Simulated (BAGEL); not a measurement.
# GeSe (Germanium monoselenide) at HF/6-31G(d) (density fitting with qzvpp-jkfit, spherical functions)

What is the vertical ionisation energy of GeSe (Germanium monoselenide) at HF/6-31G* (density fitting with qzvpp-jkfit, spherical functions)? 

The calculation is run with BAGEL 1.2.2.

7 further runs of the same task are left out: 1 that didn't finish, 6 set aside as unsound or not needed.

### 1 The system as given

The species is GeSe (2 atoms), meant as a singlet with charge 0. As SMILES, `[Ge-]#[Se+]`. Geometry: the measured bond length.

Bond lengths: Ge1–Se2 2.135 Å.

### 2 The energy at HF/6-31G(d) (density fitting with qzvpp-jkfit, spherical functions)

Contents of calc.json:

```json
{ "bagel": [

{
  "title": "molecule",
  "basis": "6-31gs.json",
  "df_basis": "qzvpp-jkfit",
  "angstrom": "true",
  "geometry": [
    { "atom": "Ge", "xyz": [    0.000000,    0.000000,    0.000000 ] },
    { "atom": "Se", "xyz": [    0.000000,    0.000000,    2.134629 ] }
  ]
},
{ "title": "hf" },
{ "title": "print", "file": "orbitals.molden", "orbitals": "true" }

]}
```

The basis set 6-31G* is read from a file made from the Basis Set Exchange's data (not shown).

Launch:

```
$ BAGEL_NUM_THREADS=1 BAGEL calc.json > calc.out
```

What it wrote:

```text
* using 1 threads per process

  ===============================================================
  ===============================================================

  *** Geometry ***

  { "atom" : "Ge", "xyz" : [      0.000000,      0.000000,      0.000000 ] },
  { "atom" : "Se", "xyz" : [      0.000000,      0.000000,      4.033864 ] },

  Number of auxiliary basis functions:      532

  Since a DF basis is specified, we compute 2- and 3-index integrals:
    o Being stored without compression. Storage requirement is 0.017 GB

  Number of basis functions:       64
  Number of electrons      :       66

    * METHOD: MOLECULE                             0.25

  *** RHF ***

  === Nuclear Repulsion ===
   269.7165667706

      * DIIS with orbital gradients will be used.

  === RHF iteration (6-31gs.json) ===
      0      -4474.54171581          0.01291295           0.08
      1      -4474.56884434          0.01401435           0.08
      2      -4474.65700069          0.00107521           0.08
      3      -4474.65797637          0.00045869           0.08
      4      -4474.65809438          0.00010600           0.08
      5      -4474.65810827          0.00003645           0.08
      6      -4474.65811129          0.00001044           0.08
      7      -4474.65811150          0.00000210           0.08
      8      -4474.65811150          0.00000062           0.08
      9      -4474.65811150          0.00000009           0.08
     10      -4474.65811150          0.00000002           0.08
     11      -4474.65811150          0.00000001           0.08
    * SCF iteration converged.

    * Permanent dipole moment:
           (   -0.000000,    -0.000000,     0.992917) a.u.

    * METHOD: HF                                   1.16

    * METHOD: PRINT                                0.01

  ===============================================================
```

Wall time 1.6 s (1 thread of Arm Neoverse V2, shared host).

### 3 The doublet cation

Contents of input.json:

```json
{ "bagel": [

{
  "title": "molecule",
  "basis": "6-31gs.json",
  "df_basis": "qzvpp-jkfit",
  "angstrom": true,
  "geometry": [
    { "atom": "Ge", "xyz": [       0.000000,       0.000000,       0.000000 ] },
    { "atom": "Se", "xyz": [       0.000000,       0.000000,       2.134629 ] }
  ]
},

{
  "title": "uhf",
  "charge": 1,
  "nopen": 1
},

{
  "title": "print",
  "file": "orbitals.molden",
  "orbitals": true
}

]}
```

The basis set 6-31G* is read from a file made from the Basis Set Exchange's data (not shown).

Launch:

```
$ BAGEL_NUM_THREADS=1 BAGEL input.json > input.out
```

What it wrote:

```text
* using 1 threads per process

  ===============================================================
  ===============================================================

  *** Geometry ***

  { "atom" : "Ge", "xyz" : [      0.000000,      0.000000,      0.000000 ] },
  { "atom" : "Se", "xyz" : [      0.000000,      0.000000,      4.033864 ] },

  Number of auxiliary basis functions:      532

  Since a DF basis is specified, we compute 2- and 3-index integrals:
    o Being stored without compression. Storage requirement is 0.017 GB

  Number of basis functions:       64
  Number of electrons      :       66

    * METHOD: MOLECULE                             0.25

  *** Open-shell HF ***

  === Nuclear Repulsion ===
   269.7165667706

      * DIIS with orbital gradients will be used.

  === UHF iteration (6-31gs.json) ===
      0      -4474.18834697          0.02468808           0.14
      1      -4474.20915511          0.02873013           0.15
      2      -4474.24363492          0.02517749           0.15
      3      -4474.31591185          0.00160285           0.15
      4      -4474.31685134          0.00071429           0.15
      5      -4474.31713568          0.00026559           0.15
      6      -4474.31719907          0.00015714           0.15
      7      -4474.31723752          0.00010670           0.15
      8      -4474.31728421          0.00004554           0.15
      9      -4474.31730534          0.00002740           0.15
     10      -4474.31732795          0.00001351           0.15
     11      -4474.31734664          0.00000763           0.15
     12      -4474.31735644          0.00000696           0.15
     13      -4474.31736429          0.00000674           0.16
     14      -4474.31737784          0.00000680           0.15
     15      -4474.31738782          0.00000659           0.15
     16      -4474.31740482          0.00000738           0.15
     17      -4474.31740534          0.00000653           0.15
     18      -4474.31741018          0.00000671           0.15
     19      -4474.31740913          0.00000640           0.15
     20      -4474.31742620          0.00000636           0.15
     21      -4474.31743541          0.00002832           0.15
     22      -4474.31743748          0.00000618           0.15
     23      -4474.31743701          0.00001648           0.15
     24      -4474.31743767          0.00000225           0.15
     25      -4474.31743777          0.00000072           0.15
     26      -4474.31743779          0.00000033           0.15
     27      -4474.31743779          0.00000005           0.15
     28      -4474.31743779          0.00000004           0.15
     29      -4474.31743779          0.00000004           0.15
     30      -4474.31743779          0.00000004           0.14
     31      -4474.31743779          0.00000003           0.16
     32      -4474.31743779          0.00000002           0.15
     33      -4474.31743779          0.00000001           0.15
    * SCF iteration converged.

    * S^2 (UHF) is 0.8015

    * Permanent dipole moment:
           (   -0.000000,     0.000000,     1.442063) a.u.

    * METHOD: UHF                                  5.44

    * METHOD: PRINT                                0.01

  ===============================================================
```

Run time: 6 s. Hardware: 1 thread of Arm Neoverse V2, shared host.

### 4 Results

Level: HF/6-31G* (density fitting with qzvpp-jkfit, spherical functions).

| quantity | value |
| --- | --- |
| singlet GeSe: total energy | -4474.65811 Eh |
| singlet GeSe: dipole moment | 2.52 D |
| singlet GeSe: HOMO energy | -9.70 eV |
| singlet GeSe: LUMO energy | 0.32 eV |
| singlet GeSe: HOMO–LUMO gap | 10.01 eV |
| doublet cation: total energy | -4474.31744 Eh |
| doublet cation: ⟨S²⟩ | 0.801 |
| vertical ionisation energy (to the doublet cation) | 9.270 eV |

What this shows: The vertical ionisation energy comes to 9.27 eV (214 kcal/mol). The negative HOMO energy of the first species, 9.70 eV, lies 0.43 eV above that difference.
